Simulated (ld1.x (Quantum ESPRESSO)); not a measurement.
# Ce: generating and testing a TM potential

Aim: build the potential from the settings below, then test how well it stands in for the atom: other configurations, scattering, ghost states and the plane-wave cutoff that it needs.

Method: ld1.x (Quantum ESPRESSO) 7.5, LDA (PW92), scalar-relativistic.

### Step 1. The design

Typed settings, in words:

- element: cerium (Ce, Z = 58)
- type: norm-conserving Troullier–Martins (Kleinman–Bylander form)
- frozen core: [Xe]
- valence charge: 4
- reference configuration: 4f1 5d1 6s2 6p0
- partial waves: 6s (bound): rc 3.80 bohr; 6p (bound, empty): rc 3.55 bohr; 5d (bound): rc 2.90 bohr; 4f (bound): rc 1.45 bohr
- local potential: the f channel
- core correction: Bessel-smoothed model core, default radius (core density twice the valence density)

### Step 2. The generation run

Ce.in

```
 &input
   title='Ce', zed=58., rel=1, dft='PW', iswitch=3,
   config='[Xe] 4f1 5d1 6s2 6p0',
   nld=4, rlderiv=4.10, eminld=-2.0, emaxld=5.0, deld=0.02
 /
 &inputp
   pseudotype=2, tm=.true., lloc=3,
   nlcc=.true., new_core_ps=.true.,
   file_pseudopw='Ce.UPF', file_wfcaegen='ae.wfc', file_wfcncgen='nc.wfc', file_beta='beta', file_chi='chi'
 /
4
6S  1  0   2.00   0.00  3.80  3.80  0.0
6P  2  1   0.00   0.00  3.55  3.55  0.0
5D  3  2   1.00   0.00  2.90  2.90  0.0
4F  4  3   1.00   0.00  1.45  1.45  0.0
 &test
   configts(1)='4f1 5d1 6s2 6p0'
 /
```

Started as:

```bash
$ ld1.x < Ce.in > Ce.out
```

Output in Ce.out (without the banner and most projector matrices):

```text
     Program LD1 v.7.5
     --------------------------- All-electron run ----------------------------

     Ce
     scalar relativistic calculation

     atomic number is 58.00
     dft =PW   lsd =0 sic =0 latt =0  beta=0.20 tr2=1.0E-14
     Exchange-correlation= PW
                           (   1   4   0   0   0   0   0)
     mesh =1255 r(mesh) = 100.94310 a.u. xmin = -7.00 dx = 0.01250
     1 Ry =  13.60569312 eV, c = 137.03599908

     n l     nl                  e(Ry)          e(Ha)          e(eV)
     1 0     1S 1( 2.00)     -2956.8415     -1478.4208    -40229.8782
     2 0     2S 1( 2.00)      -473.5130      -236.7565     -6442.4725
     2 1     2P 1( 6.00)      -424.2887      -212.1444     -5772.7421
     3 0     3S 1( 2.00)      -101.9287       -50.9644     -1386.8110
     3 1     3P 1( 6.00)       -86.2724       -43.1362     -1173.7960
     4 0     4S 1( 2.00)       -20.5959       -10.2980      -280.2221
     4 1     4P 1( 6.00)       -15.4808        -7.7404      -210.6268
     3 2     3D 1(10.00)       -63.9741       -31.9870      -870.4115
     5 0     5S 1( 2.00)        -2.9935        -1.4968       -40.7292
     5 1     5P 1( 6.00)        -1.7127        -0.8564       -23.3027
     4 2     4D 1(10.00)        -8.1170        -4.0585      -110.4380
     4 3     4F 1( 1.00)        -0.4126        -0.2063        -5.6135
     5 2     5D 1( 1.00)        -0.2337        -0.1169        -3.1799
     6 0     6S 1( 2.00)        -0.2853        -0.1426        -3.8810
     6 1     6P 1( 0.00)        -0.1036        -0.0518        -1.4095

     final scf error:  8.5E-15 reached in  29 iterations

     Etot =  -17707.772626 Ry,   -8853.886313 Ha, -240926.520239 eV

     Ekin =   18764.786858 Ry,    9382.393429 Ha,  255307.931505 eV
     Encl =  -42907.097882 Ry,  -21453.548941 Ha, -583780.806586 eV
     Eh   =    6839.725366 Ry,    3419.862683 Ha,   93059.204374 eV
     Exc  =    -405.186967 Ry,    -202.593484 Ha,   -5512.849533 eV

     normalization and overlap integrals

     s(1S/1S) =  1.000000  <r> =   0.0246  <r2> =    0.0008  r(max) =   0.0158
     s(2S/2S) =  1.000000  <r> =   0.1053  <r2> =    0.0131  r(max) =   0.0887
     s(2P/2P) =  1.000000  <r> =   0.0924  <r2> =    0.0104  r(max) =   0.0717
     s(3S/3S) =  1.000000  <r> =   0.2790  <r2> =    0.0889  r(max) =   0.2534
     s(3P/3P) =  1.000000  <r> =   0.2770  <r2> =    0.0889  r(max) =   0.2502
     s(4S/4S) =  1.000000  <r> =   0.6377  <r2> =    0.4589  r(max) =   0.5928
     s(4P/4P) =  1.000000  <r> =   0.6753  <r2> =    0.5185  r(max) =   0.6154
     s(3D/3D) =  1.000000  <r> =   0.2537  <r2> =    0.0759  r(max) =   0.2049
     s(5S/5S) =  1.000000  <r> =   1.5147  <r2> =    2.5792  r(max) =   1.3697
     s(5P/5P) =  1.000000  <r> =   1.7599  <r2> =    3.5143  r(max) =   1.5327
     s(4D/4D) =  1.000000  <r> =   0.7448  <r2> =    0.6434  r(max) =   0.6551
     s(4F/4F) =  1.000000  <r> =   1.1021  <r2> =    1.6169  r(max) =   0.7061
     s(5D/5D) =  1.000000  <r> =   2.9463  <r2> =   10.4831  r(max) =   2.1751
     s(6S/6S) =  1.000000  <r> =   4.3008  <r2> =   20.9448  r(max) =   3.6769
     s(6P/6P) =  1.000000  <r> =   5.8274  <r2> =   38.8324  r(max) =   4.9016

     ------------------------ End of All-electron run ------------------------

     --------------------- Generating NC pseudopotential ---------------------

      Generating local pot.: lloc=3, matching radius rcloc =   1.4500

      Computing core charge for nlcc:

       r > 2.59 : true rho core
      Core charge pseudized with two Bessel functions
      Integrated core pseudo-charge :   9.94

      Wfc   6S  rcut= 3.817  Using Troullier-Martins method

      Wfc   6P  rcut= 3.542  Using Troullier-Martins method

      Wfc   5D  rcut= 2.900  Using Troullier-Martins method

     ------------------- End of pseudopotential generation -------------------

     [... the all-electron block is printed once more ...]


     Computing logarithmic derivative in   4.08911
     Computing logarithmic derivative in   4.08911
     Computing the partial wave expansion
     R is outside the sphere for l=    0 j= 0.00
     R is outside the sphere for l=    1 j= 0.00
     R is outside the sphere for l=    2 j= 0.00
       no projector for channel:   3

     ---------------------- Testing the pseudopotential ----------------------

     Ce
     scalar relativistic calculation

     atomic number is 58.00   valence charge is  4.00
     dft =PW   lsd =0 sic =0 latt =0  beta=0.20 tr2=1.0E-14
     mesh =1255 r(mesh) = 100.94310 xmin = -7.00 dx = 0.01250

     n l     nl             e AE (Ry)        e PS (Ry)    De AE-PS (Ry)
     4 3     4F   1( 1.00)       -0.41259       -0.41258       -0.00001
     3 2     5D   1( 1.00)       -0.23372       -0.23372        0.00000
     1 0     6S   1( 2.00)       -0.28525       -0.28525        0.00000
     2 1     6P   1( 0.00)       -0.10359       -0.10359       -0.00000

     eps = 1.3E-15  iter = 14

     Etot =  -17707.772626 Ry,   -8853.886313 Ha, -240926.520239 eV
     Etotps =   -15.437547 Ry,      -7.718773 Ha,    -210.038526 eV

     Ekin =      21.595690 Ry,      10.797845 Ha,     293.824329 eV
     Encl =     -30.085202 Ry,     -15.042601 Ha,    -409.330024 eV
     Ehrt =       4.745387 Ry,       2.372694 Ha,      64.564281 eV
     Ecxc =     -12.645054 Ry,      -6.322527 Ha,    -172.044722 eV
     (Ecc =      -9.687655 Ry,      -4.843827 Ha,    -131.807254 eV)
     Epseu=       0.951632 Ry,       0.475816 Ha,      12.947612 eV

     ---------------------- End of pseudopotential test ----------------------
```

Wall time 6.5 s (1 thread of Neoverse-V1, shared host). (Generation and the later configuration tests together.)

Partial waves on a coarse radial grid (AE all-electron, PS pseudo):

```csv
r (bohr),5d AE,5d PS
0.190,0.1648,0.0024
0.380,-0.1436,0.0186
0.570,-0.2756,0.0585
0.760,-0.1663,0.1252
0.950,0.0307,0.2143
1.140,0.2238,0.3151
1.330,0.3791,0.4140
1.520,0.4905,0.4990
1.710,0.5626,0.5624
1.900,0.6033,0.6018
2.090,0.6203,0.6195
2.280,0.6202,0.6200
2.470,0.6083,0.6083
2.660,0.5885,0.5885
2.850,0.5637,0.5637
3.040,0.5360,0.5360
3.230,0.5068,0.5068
3.420,0.4771,0.4771
3.610,0.4476,0.4476
3.800,0.4186,0.4186
3.990,0.3906,0.3906
4.180,0.3637,0.3637
4.370,0.3380,0.3380
4.560,0.3136,0.3136
4.750,0.2905,0.2905
4.940,0.2687,0.2687
```

[end of part 1 of 2]
